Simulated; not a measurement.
# Cd2SeO (ordered alloy on rocksalt lattice): maximally localised Wannier functions, part 2 of 4

Aim: build maximally localised Wannier functions for Cd2SeO (ordered alloy on rocksalt lattice) from several sets of trial orbitals, and check spreads and centres, and how well the models interpolate the bands. The runs, in order: PBE, anion s p, 4×4×4; PBE, anion s p, 4×4×2; PBE, anion s p, 6×6×4; PBE, anion p, 4×4×4; PBE, metal d and anion p, 4×4×4; PBE, metal d and anion p, disentangled, 4×4×4; PBE, metal d, 4×4×4; HSE06, anion s p, 4×4×4; HSE06, anion p, 4×4×4 (level, trial orbitals, Wannier mesh).

Plane waves, PAW. The steps go on from the part before.

## (5) PBE, anion p, 4×4×4

Input file input.yaml:

```yaml
crystal:
  lattice:
    - [3.7675856104, 0.0, 0.0]
    - [0.0, 3.7675856104, 0.0]
    - [0.0, 0.0, 5.1616932571]
  atoms:
    - { symbol: O, position: [0.0, 0.0, 0.0] }
    - { symbol: Cd, position: [0.0, 0.0, 0.5] }
    - { symbol: Se, position: [0.5, 0.5, 0.5] }
    - { symbol: Cd, position: [0.5, 0.5, 0.0] }
kpoints:
  mp_grid: { grid: [6, 6, 4] }
  band_path:
    path:
      - [[0.0, 0.0, 0.0], [-2.195623034782e-51, 0.5, 0.0], [0.5, 0.5, 0.0], [0.0, 0.0, 0.0], [0.0, 0.0, 0.5], [-2.195623034782e-51, 0.5, 0.5], [0.5, 0.5, 0.5], [0.0, 0.0, 0.5]]
      - [[-2.195623034782e-51, 0.5, 0.0], [-2.195623034782e-51, 0.5, 0.5]]
      - [[0.5, 0.5, 0.0], [0.5, 0.5, 0.5]]
    npoints: 10
hamiltonian:
  xc: pbe
scf:
  occupations: { method: fermi_dirac, width: 0.02 }
  n_extra_bands: 6
output:
  forces: false
  stress: false
  eigenvalues: true
  wannier:
    kmesh: [4, 4, 4]
    projections: [{ species: O, l: p, shell: 2 }, { species: Se, l: p, shell: 4 }]
    minimise: true
    write_hr: true
    conv_tol: 1.0e-08
    max_iter: 3000
```

The run is started by

```console
> dft run input.yaml --threads 4 --pin off --max-ram 3686MiB --backend cpu --events-out ev --progress --plain --runs-dir out
```

Output:

```text
Warning: RAYON_NUM_THREADS=4 ignored (pool sized by the plan → 4); use --threads N
scf.n_extra_bands = 6 over 31 filled bands (N_el = 62.0): the run solves 37 bands
Engine: dft, x86_64-unknown-linux-gnu
Pseudopotentials: kind: paw
Pseudopotential: O, paw, valence charge 6, recommended cutoff 420 eV (normal), O.paw
Pseudopotential: Cd, paw, valence charge 20, recommended cutoff 420 eV (normal), Cd.paw
Pseudopotential: Se, paw, valence charge 16, recommended cutoff 420 eV (normal), Se.paw
Functional definition: PBE
  parameter kappa = 0.804
  parameter beta = 0.06672455060314922
  exchange = pbe_x(kappa = kappa, mu = beta*pi^2/3)
  correlation = pbe_c(beta = beta)
Crystal: 4 atoms, lattice volume = 73.269 Å³
Basis set: ecut = 420 eV, 1465 PW (Γ)
Bands: 37, of which v1, the nominal top of the filled ones, is band 31 counted from 1 (30 counted from 0)
Symmetry: 16 space group operations
Space group: P4/mmm (ITA 123), of the structure as read, at distance tolerance 4.2e-5 Å
k-points: 30 of 144
Non-local potential: O, projectors of the file, l = 0: 2, l = 1: 2, l = 2: 1
Non-local potential: Cd, projectors of the file, l = 0: 3, l = 1: 2, l = 2: 2, l = 3: 1
Non-local potential: Se, projectors of the file, l = 0: 2, l = 1: 2, l = 2: 3, l = 3: 1
PAW form: soft (Blöchl's): semilocal exchange-correlation on the pseudo side does not see the compensation charge
PAW one-centre angular grid: O, 110 points (default); XC on 64 Gauss nodes
PAW one-centre angular grid: Cd, 590 points (default); XC on 64 Gauss nodes
PAW one-centre angular grid: Se, 590 points (default); XC on 64 Gauss nodes
Initial density: superposition of atomic densities (neutral atoms: chi_scale 0, normalization atom), corrected by the library's trained network
Initial wavefunctions: pseudopotential atomic-orbital guess
Functional: x = pbe(κ = 0.804, μ = 0.2195149727645171), c = pbe(β = 0.06672455060314922)
SCF iter   1: F=—  HF=-22544.823748 eV  |F-HF|=—  |Δ(HF+E_count)|=         —  Δρ=1.27e-3  dr2=2.04e-3  ethr=1.77e-3  ⟨swp⟩=6.0  Hψ=4068  notcnv=0
preconditioner: auto → Resta (q_TF=auto, 2.653 Å⁻¹)  ε∞=5.4  [insulator: Δε(μ)=0.136 eV  Ē_g=12.374 eV  σ=0.020 eV  W_gap=0.93  n_scr=20 (ndim 8)  ℏωp=26.0 eV  f_vac=0.024  D(μ)=0.12/eV (n_scr^D=0)  ε∞_Penn≈5.4]
SCF iter   2: F=—  HF=-22544.824677 eV  |F-HF|=—  |Δ(HF+E_count)|=   9.30e-4  Δρ=7.48e-4  dr2=5.91e-4  ethr=3.29e-6  ⟨swp⟩=2.1  Hψ=1944  notcnv=0  defer=22
SCF iter   3: F=—  HF=-22544.824680 eV  |F-HF|=—  |Δ(HF+E_count)|=   2.26e-6  Δρ=6.88e-4  dr2=5.14e-4  ethr=9.53e-7  ⟨swp⟩=2.0  Hψ=1652  notcnv=0  defer=22
SCF iter   4: F=—  HF=-22544.824603 eV  |F-HF|=—  |Δ(HF+E_count)|=   7.63e-5  Δρ=1.53e-4  dr2=3.35e-5  ethr=8.30e-7  ⟨swp⟩=2.0  Hψ=1211  notcnv=0  defer=22
SCF iter   5: F=—  HF=-22544.824605 eV  |F-HF|=—  |Δ(HF+E_count)|=   1.49e-6  Δρ=5.81e-5  dr2=2.37e-6  ethr=5.41e-8  ⟨swp⟩=2.0  Hψ=1604  notcnv=0  defer=22
SCF iter   6: F=—  HF=-22544.824606 eV  |F-HF|=—  |Δ(HF+E_count)|=   9.48e-7  Δρ=1.49e-5  dr2=1.71e-7  ethr=3.82e-9  ⟨swp⟩=2.0  Hψ=1754  notcnv=0  defer=22
SCF iter   7: F=-22544.824606 eV  HF=-22544.824606 eV  |F-HF|=2.44e-8  |Δ(HF+E_count)|=   1.78e-8  Δρ=7.60e-6  dr2=3.10e-8  ethr=1.61e-10  ⟨swp⟩=6.5  Hψ=3573  notcnv=0
SCF 1 converged in 7 iterations: F = -22544.824606 eV  dr2 = 3.10e-8
NSCF: frozen V_eff on 93 k-points
NSCF: frozen V_eff on 22 k-points
WARN: eigensolver did not converge (k=0): 2 band(s) unlocked after 20 sweeps at ethr=1.73e-12 eV (storage-precision floor; scheduled 1.00e-12 eV) (lowest unlocked band 35, counted from 0; max residual 4.07e-6 eV among the unlocked bands, 4.07e-6 eV over every band; other slots of this pass that fall short are told together in one closing line; warning suppressed until the next SCF loop or pass starts)
the Wannier pass solved 22 of the 64 points of its mesh, and has the states at the others by symmetry: states obtained by the crystal's operations at points that were solved too leave a residual of 5.33e-13 eV (read by the count's bands and the next), within 6.67e-6 eV
SCF converged after 7 iterations
Free energy (F): -22544.824606 eV
Harris-Foulkes:  -22544.824606 eV  (|F-HF|=2.44e-8)
Internal energy: -22544.824371 eV  (E = F + TS)
E sigma→0 (E₀):  -22544.824489 eV
Entropy (-TS):   -0.000234 eV (-0.059 meV/atom)
Fermi energy:    11.281489 eV
--- Per-component energies (eV) ---
  E_band       = -1182.350018
  E_kinetic    = 1301.819770
  E_local      = -8749.003210  (includes V_loc(G=0)·N_el)
  E_nonlocal   = -479.274708
  E_hartree    = 4138.814488
  E_xc         = -531.459100
  E_vxc        = -635.581049  (∫ρ·V_xc dr)
  E_paw        = -10236.339565  (= ΣΔE_a)
  E_vpaw       = -897.943115  (= ΣTr[D̂ρ^β])
  E_aug_tail   = 0.001794  (compensation charges beyond the density's cutoff)
  E_ewald      = -7989.383841
  E_smearing   = -0.000234  (= −TS)
  E_closure    = 0.000000  (closes the sum)
  Σ components = -22544.824606   (vs F -22544.824606, Δ=0.00e0)
--- Band table (eV; the first three rows and the last of 30) ---
  k-point 0: bands = ["-90.7300", "-90.4321", "-51.8463", "-51.8463", "-51.7313", "-51.5861", "-51.4706", "-51.4706", "-36.1644", "-36.1489", "-36.1489", "-36.1392", "-36.1329", "-4.6363", "-2.7454", "2.9185", "3.0840", "3.3028", "3.3028", "3.3810", "3.6166", "3.7064", "3.7064", "3.8738", "4.1332", "6.7317", "8.8432", "8.8432", "10.2412", "10.3966", "10.3966", "10.9291", "12.1034", "17.5982", "19.8652", "21.9218", "21.9218"]
  k-point 1: bands = ["-90.7300", "-90.4321", "-51.8462", "-51.8462", "-51.7312", "-51.5861", "-51.4706", "-51.4706", "-36.1642", "-36.1489", "-36.1489", "-36.1392", "-36.1329", "-4.5923", "-2.6730", "2.9271", "3.0875", "3.1428", "3.3317", "3.3317", "3.6078", "3.6333", "3.6333", "3.6704", "3.8700", "6.9259", "9.0727", "9.0727", "9.4203", "10.2864", "10.2864", "12.7070", "12.9905", "17.6999", "19.3153", "20.2224", "20.2224"]
  k-point 2: bands = ["-90.7300", "-90.4321", "-51.8462", "-51.8462", "-51.7312", "-51.5862", "-51.4706", "-51.4706", "-36.1639", "-36.1489", "-36.1489", "-36.1392", "-36.1329", "-4.5473", "-2.5946", "2.7943", "2.9359", "3.0909", "3.3839", "3.3839", "3.4262", "3.5384", "3.5384", "3.5988", "3.8661", "7.0139", "9.1181", "9.3804", "9.3804", "10.0966", "10.0966", "13.6277", "15.4658", "17.5747", "17.8234", "18.8455", "19.5554"]
  k-point 29: bands = ["-90.7299", "-90.4320", "-51.8475", "-51.8475", "-51.7311", "-51.5860", "-51.4717", "-51.4717", "-36.1635", "-36.1490", "-36.1490", "-36.1395", "-36.1318", "-4.4032", "-1.9405", "2.8795", "3.2577", "3.2577", "3.3371", "3.3684", "3.3684", "3.4102", "3.9351", "3.9780", "4.0359", "7.1268", "7.1268", "8.2192", "8.6349", "9.0416", "9.0416", "13.3844", "16.7550", "16.7550", "17.0998", "18.3123", "18.8668"]
Wannier search: line search 1 of at most 3000: gauge-dependent spread (as the search counts it) 0.2786430 Å², largest recent change 1.1e-1 Å² and fall left 1.4e-4 Å² against conv_tol 1.0e-8 Å², 0 stops escaped
```

It took 4.9 s on 4 threads of Intel Xeon Platinum 8259CL at 2.50GHz (Skylake/Cascade Lake), shared host; peak memory 0.46 GiB.

The eigensolver's warning concerns residuals under 0.0001 eV, too small to move the results.

wannier.win, as written (k points left out):

```
! dft wannier90 interface
! projections by site (counted from 0) and shell: 0 2P, 2 4P
! states of the run's bands (counted from 1): 26-31
! their least projectability: 0.6422
num_bands = 6
num_wann  = 6
num_iter  = 2000
conv_tol = 1e-8
conv_window = 5
guiding_centres = true
write_hr = true

begin unit_cell_cart
Ang
  3.7675856104  0.0  0.0
  0.0  3.7675856104  0.0
  0.0  0.0  5.1616932571
end unit_cell_cart

begin atoms_frac
O  0.0  0.0  0.0
Cd  0.0  0.0  0.5
Se  0.5  0.5  0.5
Cd  0.5  0.5  0.0
end atoms_frac

mp_grid = 4 4 4
```

wannier.win names the bands that the functions span: 26-31 (counted from 1; 31 are filled by count, though the bands overlap).

The head of wannier.spreads.toml:

```toml
omega_i_ang2 = 14.747686955730451
omega_d_ang2 = 0.00000000000000000000016472406405467591
omega_od_ang2 = 0.27845282749072486
omega_total_ang2 = 15.026139783221176
least_projectability = 0.6422276929454712
b_vectors_match_mmn = true
n_iter = 8
converged = true
rejected_fitted_steps = 0
```

The functions (centres in Å, on-site energies from the highest level of the last filled band):

```tsv
n	x	y	z	spread (Å²)	on-site (eV)	nearest atoms	distance (Å)
1	0.000	0.000	0.000	2.024	-1.869	O1	0.00
2	0.000	0.000	0.000	1.797	-1.735	O1	0.00
3	0.000	0.000	0.000	1.797	-1.735	O1	0.00
4	1.884	1.884	2.581	3.280	-3.189	Se3	0.00
5	1.884	1.884	2.581	3.064	-3.005	Se3	0.00
6	1.884	1.884	2.581	3.064	-3.005	Se3	0.00
```

The largest hoppings ⟨m, 0|H|n, R⟩, one of each Hermitian pair (signs follow the phases of the functions):

```tsv
m	n	R	distance (Å)	t (eV)
5	5	1 0 0	3.77	0.837
6	6	0 1 0	3.77	0.837
2	2	1 0 0	3.77	0.371
3	3	0 1 0	3.77	0.371
5	5	0 1 0	3.77	-0.296
6	6	1 0 0	3.77	-0.296
4	3	1 0 0	3.71	0.296
4	3	0 1 1	3.71	0.296
4	2	0 1 1	3.71	-0.296
4	2	1 0 0	3.71	-0.296
4	3	1 1 1	3.71	0.296
3	4	0 0 0	3.71	0.296
4	2	1 1 0	3.71	-0.296
4	2	0 0 1	3.71	-0.296
```

Interpolated bands at the corners of the path, eV from the highest level of the last filled band:

```tsv
point	e1	e2	e3	e4	e5	e6
Γ	-4.61	-2.50	-2.50	-1.10	-0.94	-0.94
X	-5.05	-3.14	-2.93	-1.92	-0.64	-0.26
M	-4.87	-4.87	-3.06	-1.81	-1.81	-1.80
Γ	-4.61	-2.50	-2.50	-1.10	-0.94	-0.94
Z	-4.33	-2.22	-1.96	-1.96	-1.24	-1.24
R	-5.27	-4.51	-0.55	-0.42	-0.18	0.00
A	-4.21	-4.21	-3.12	-2.71	-2.30	-2.30
Z	-4.33	-2.22	-1.96	-1.96	-1.24	-1.24
X	-5.05	-3.14	-2.93	-1.92	-0.64	-0.26
R	-5.27	-4.51	-0.55	-0.42	-0.18	0.00
M	-4.87	-4.87	-3.06	-1.81	-1.81	-1.80
A	-4.21	-4.21	-3.12	-2.71	-2.30	-2.30
```

Along the path each interpolated band stays within 0.11, 0.11, 0.09, 0.23, 0.10, 0.08 eV of the nearest computed level, from the lowest band up.

## (6) PBE, metal d and anion p, 4×4×4

input.yaml: that of step 5 with these lines changed.

```diff
@@ -29,3 +29,6 @@
     kmesh: [4, 4, 4]
-    projections: [{ species: O, l: p, shell: 2 }, { species: Se, l: p, shell: 4 }]
+    projections:
+      - { species: Cd, l: d, shell: 4 }
+      - { species: O, l: p, shell: 2 }
+      - { species: Se, l: p, shell: 4 }
     minimise: true
```

The run is started by

```console
> dft run input.yaml --threads 4 --pin off --max-ram 3686MiB --backend cpu --events-out ev --progress --plain --runs-dir out
```

Output:

```text
Warning: RAYON_NUM_THREADS=4 ignored (pool sized by the plan → 4); use --threads N
scf.n_extra_bands = 6 over 31 filled bands (N_el = 62.0): the run solves 37 bands
[... 10 set-up lines as earlier in the session ...]
Crystal: 4 atoms, lattice volume = 73.269 Å³
Basis set: ecut = 420 eV, 1465 PW (Γ)
Bands: 37, of which v1, the nominal top of the filled ones, is band 31 counted from 1 (30 counted from 0)
[... 2 set-up lines as earlier in the session ...]
k-points: 30 of 144
[... 10 set-up lines as earlier in the session ...]
SCF iter   1: F=—  HF=-22544.823748 eV  |F-HF|=—  |Δ(HF+E_count)|=         —  Δρ=1.27e-3  dr2=2.04e-3  ethr=1.77e-3  ⟨swp⟩=6.0  Hψ=4068  notcnv=0
preconditioner: auto → Resta (q_TF=auto, 2.653 Å⁻¹)  ε∞=5.4  [insulator: Δε(μ)=0.136 eV  Ē_g=12.374 eV  σ=0.020 eV  W_gap=0.93  n_scr=20 (ndim 8)  ℏωp=26.0 eV  f_vac=0.024  D(μ)=0.12/eV (n_scr^D=0)  ε∞_Penn≈5.4]
SCF iter   2: F=—  HF=-22544.824677 eV  |F-HF|=—  |Δ(HF+E_count)|=   9.30e-4  Δρ=7.48e-4  dr2=5.91e-4  ethr=3.29e-6  ⟨swp⟩=2.1  Hψ=1944  notcnv=0  defer=22
SCF iter   3: F=—  HF=-22544.824680 eV  |F-HF|=—  |Δ(HF+E_count)|=   2.26e-6  Δρ=6.88e-4  dr2=5.14e-4  ethr=9.53e-7  ⟨swp⟩=2.0  Hψ=1652  notcnv=0  defer=22
SCF iter   4: F=—  HF=-22544.824603 eV  |F-HF|=—  |Δ(HF+E_count)|=   7.63e-5  Δρ=1.53e-4  dr2=3.35e-5  ethr=8.30e-7  ⟨swp⟩=2.0  Hψ=1211  notcnv=0  defer=22
SCF iter   5: F=—  HF=-22544.824605 eV  |F-HF|=—  |Δ(HF+E_count)|=   1.49e-6  Δρ=5.81e-5  dr2=2.37e-6  ethr=5.41e-8  ⟨swp⟩=2.0  Hψ=1604  notcnv=0  defer=22
SCF iter   6: F=—  HF=-22544.824606 eV  |F-HF|=—  |Δ(HF+E_count)|=   9.48e-7  Δρ=1.49e-5  dr2=1.71e-7  ethr=3.82e-9  ⟨swp⟩=2.0  Hψ=1754  notcnv=0  defer=22
SCF iter   7: F=-22544.824606 eV  HF=-22544.824606 eV  |F-HF|=2.44e-8  |Δ(HF+E_count)|=   1.78e-8  Δρ=7.60e-6  dr2=3.10e-8  ethr=1.61e-10  ⟨swp⟩=6.5  Hψ=3573  notcnv=0
SCF 1 converged in 7 iterations: F = -22544.824606 eV  dr2 = 3.10e-8
NSCF: frozen V_eff on 93 k-points
NSCF: frozen V_eff on 22 k-points
WARN: eigensolver did not converge (k=0): 2 band(s) unlocked after 20 sweeps at ethr=1.73e-12 eV (storage-precision floor; scheduled 1.00e-12 eV) (lowest unlocked band 35, counted from 0; max residual 4.07e-6 eV among the unlocked bands, 4.07e-6 eV over every band; other slots of this pass that fall short are told together in one closing line; warning suppressed until the next SCF loop or pass starts)
the Wannier pass solved 22 of the 64 points of its mesh, and has the states at the others by symmetry: states obtained by the crystal's operations at points that were solved too leave a residual of 5.33e-13 eV (read by the count's bands and the next), within 6.67e-6 eV
SCF converged after 7 iterations
Free energy (F): -22544.824606 eV
Harris-Foulkes:  -22544.824606 eV  (|F-HF|=2.44e-8)
Internal energy: -22544.824371 eV  (E = F + TS)
E sigma→0 (E₀):  -22544.824489 eV
Entropy (-TS):   -0.000234 eV (-0.059 meV/atom)
Fermi energy:    11.281489 eV
--- Per-component energies (eV) ---
  E_band       = -1182.350018
  E_kinetic    = 1301.819770
  E_local      = -8749.003210  (includes V_loc(G=0)·N_el)
  E_nonlocal   = -479.274708
  E_hartree    = 4138.814488
  E_xc         = -531.459100
  E_vxc        = -635.581049  (∫ρ·V_xc dr)
  E_paw        = -10236.339565  (= ΣΔE_a)
  E_vpaw       = -897.943115  (= ΣTr[D̂ρ^β])
  E_aug_tail   = 0.001794  (compensation charges beyond the density's cutoff)
  E_ewald      = -7989.383841
  E_smearing   = -0.000234  (= −TS)
  E_closure    = 0.000000  (closes the sum)
  Σ components = -22544.824606   (vs F -22544.824606, Δ=0.00e0)
--- Band table (eV; the first three rows and the last of 30) ---
  k-point 0: bands = ["-90.7300", "-90.4321", "-51.8463", "-51.8463", "-51.7313", "-51.5861", "-51.4706", "-51.4706", "-36.1644", "-36.1489", "-36.1489", "-36.1392", "-36.1329", "-4.6363", "-2.7454", "2.9185", "3.0840", "3.3028", "3.3028", "3.3810", "3.6166", "3.7064", "3.7064", "3.8738", "4.1332", "6.7317", "8.8432", "8.8432", "10.2412", "10.3966", "10.3966", "10.9291", "12.1034", "17.5982", "19.8652", "21.9218", "21.9218"]
  k-point 1: bands = ["-90.7300", "-90.4321", "-51.8462", "-51.8462", "-51.7312", "-51.5861", "-51.4706", "-51.4706", "-36.1642", "-36.1489", "-36.1489", "-36.1392", "-36.1329", "-4.5923", "-2.6730", "2.9271", "3.0875", "3.1428", "3.3317", "3.3317", "3.6078", "3.6333", "3.6333", "3.6704", "3.8700", "6.9259", "9.0727", "9.0727", "9.4203", "10.2864", "10.2864", "12.7070", "12.9905", "17.6999", "19.3153", "20.2224", "20.2224"]
  k-point 2: bands = ["-90.7300", "-90.4321", "-51.8462", "-51.8462", "-51.7312", "-51.5862", "-51.4706", "-51.4706", "-36.1639", "-36.1489", "-36.1489", "-36.1392", "-36.1329", "-4.5473", "-2.5946", "2.7943", "2.9359", "3.0909", "3.3839", "3.3839", "3.4262", "3.5384", "3.5384", "3.5988", "3.8661", "7.0139", "9.1181", "9.3804", "9.3804", "10.0966", "10.0966", "13.6277", "15.4658", "17.5747", "17.8234", "18.8455", "19.5554"]
  k-point 29: bands = ["-90.7299", "-90.4320", "-51.8475", "-51.8475", "-51.7311", "-51.5860", "-51.4717", "-51.4717", "-36.1635", "-36.1490", "-36.1490", "-36.1395", "-36.1318", "-4.4032", "-1.9405", "2.8795", "3.2577", "3.2577", "3.3371", "3.3684", "3.3684", "3.4102", "3.9351", "3.9780", "4.0359", "7.1268", "7.1268", "8.2192", "8.6349", "9.0416", "9.0416", "13.3844", "16.7550", "16.7550", "17.0998", "18.3123", "18.8668"]
Wannier search: line search 1 of at most 3000: gauge-dependent spread (as the search counts it) 0.7575348 Å², largest recent change 2.2e-1 Å² and fall left 2.3e-4 Å² against conv_tol 1.0e-8 Å², 0 stops escaped
```

Wall time 5.2 s (4 threads of Intel Xeon Platinum 8259CL at 2.50GHz (Skylake/Cascade Lake), shared host); peak memory 0.47 GiB.

The eigensolver's warning concerns residuals under 0.0001 eV, too small to move the results.

wannier.win, as written (k points left out):

```
! dft wannier90 interface
! projections by site (counted from 0) and shell: 1 4D, 3 4D, 0 2P, 2 4P
! states of the run's bands (counted from 1): 16-31
! their least projectability: 0.6475
num_bands = 16
num_wann  = 16
num_iter  = 2000
conv_tol = 1e-8
conv_window = 5
guiding_centres = true
write_hr = true

begin unit_cell_cart
Ang
  3.7675856104  0.0  0.0
  0.0  3.7675856104  0.0
  0.0  0.0  5.1616932571
end unit_cell_cart

begin atoms_frac
O  0.0  0.0  0.0
Cd  0.0  0.0  0.5
Se  0.5  0.5  0.5
Cd  0.5  0.5  0.0
end atoms_frac

mp_grid = 4 4 4
```

wannier.win names the bands that the functions span: 16-31 (counted from 1; 31 are filled by count, though the bands overlap).

The head of wannier.spreads.toml:

```toml
omega_i_ang2 = 17.326619405701763
omega_d_ang2 = 0.000000000000000000000181230255096262
omega_od_ang2 = 0.7569636574423328
omega_total_ang2 = 18.083583063144097
least_projectability = 0.6474869440704093
b_vectors_match_mmn = true
n_iter = 17
converged = true
rejected_fitted_steps = 0
```

The functions (centres in Å, on-site energies from the highest level of the last filled band):

```tsv
n	x	y	z	spread (Å²)	on-site (eV)	nearest atoms	distance (Å)
1	0.000	0.000	2.581	0.633	-7.866	Cd2	0.00
2	0.000	0.000	2.581	0.570	-7.947	Cd2	0.00
3	0.000	0.000	2.581	0.570	-7.947	Cd2	0.00
4	0.000	0.000	2.581	0.633	-7.866	Cd2	0.00
5	0.000	0.000	2.581	0.824	-7.744	Cd2	0.00
6	1.884	1.884	0.000	0.805	-7.437	Cd4	0.00
7	1.884	1.884	0.000	0.576	-7.739	Cd4	0.00
8	1.884	1.884	0.000	0.576	-7.739	Cd4	0.00
9	1.884	1.884	0.000	0.552	-7.551	Cd4	0.00
10	1.884	1.884	0.000	0.579	-7.379	Cd4	0.00
11	0.000	0.000	0.000	1.712	-2.076	O1	0.00
12	0.000	0.000	0.000	1.535	-1.912	O1	0.00
13	0.000	0.000	0.000	1.535	-1.912	O1	0.00
14	1.884	1.884	2.581	2.447	-3.834	Se3	0.00
15	1.884	1.884	2.581	2.268	-3.566	Se3	0.00
16	1.884	1.884	2.581	2.268	-3.566	Se3	0.00
```

The largest hoppings ⟨m, 0|H|n, R⟩, one of each Hermitian pair (signs follow the phases of the functions):

```tsv
m	n	R	distance (Å)	t (eV)
6	14	0 0 0	2.58	1.094
14	6	0 0 1	2.58	-1.094
15	15	1 0 0	3.77	0.819
16	16	0 1 0	3.77	0.819
16	5	0 1 0	2.66	0.649
16	5	1 0 0	2.66	-0.649
16	5	1 1 0	2.66	-0.649
5	16	0 0 0	2.66	0.649
5	15	0 0 0	2.66	0.649
15	5	1 1 0	2.66	-0.649
15	5	0 1 0	2.66	-0.649
15	5	1 0 0	2.66	0.649
4	11	0 0 1	2.58	0.509
4	11	0 0 0	2.58	-0.509
```

Interpolated bands at the corners of the path, eV from the highest level of the last filled band (the lowest 8 left out):

```tsv
point	e9	e10	e11	e12	e13	e14	e15	e16
Γ	-7.47	-7.21	-4.61	-2.50	-2.50	-1.10	-0.94	-0.94
X	-7.69	-7.45	-5.05	-3.14	-2.93	-1.92	-0.64	-0.26
M	-7.36	-6.80	-4.87	-4.87	-3.06	-1.81	-1.81	-1.80
Γ	-7.47	-7.21	-4.61	-2.50	-2.50	-1.10	-0.94	-0.94
Z	-7.74	-7.48	-4.33	-2.22	-1.96	-1.96	-1.24	-1.24
R	-7.59	-7.57	-5.27	-4.51	-0.55	-0.42	-0.18	0.00
A	-7.36	-7.31	-4.21	-4.21	-3.12	-2.71	-2.30	-2.30
Z	-7.74	-7.48	-4.33	-2.22	-1.96	-1.96	-1.24	-1.24
X	-7.69	-7.45	-5.05	-3.14	-2.93	-1.92	-0.64	-0.26
R	-7.59	-7.57	-5.27	-4.51	-0.55	-0.42	-0.18	0.00
M	-7.36	-6.80	-4.87	-4.87	-3.06	-1.81	-1.81	-1.80
A	-7.36	-7.31	-4.21	-4.21	-3.12	-2.71	-2.30	-2.30
```

Along the path each interpolated band stays within 0.02, 0.01, 0.02, 0.00, 0.01, 0.00, 0.00, 0.01, 0.00, 0.01, 0.07, 0.12 and so on, 0.23 at most for the rest, eV of the nearest computed level, from the lowest band up.

(Part 2 of 4 ends here.)
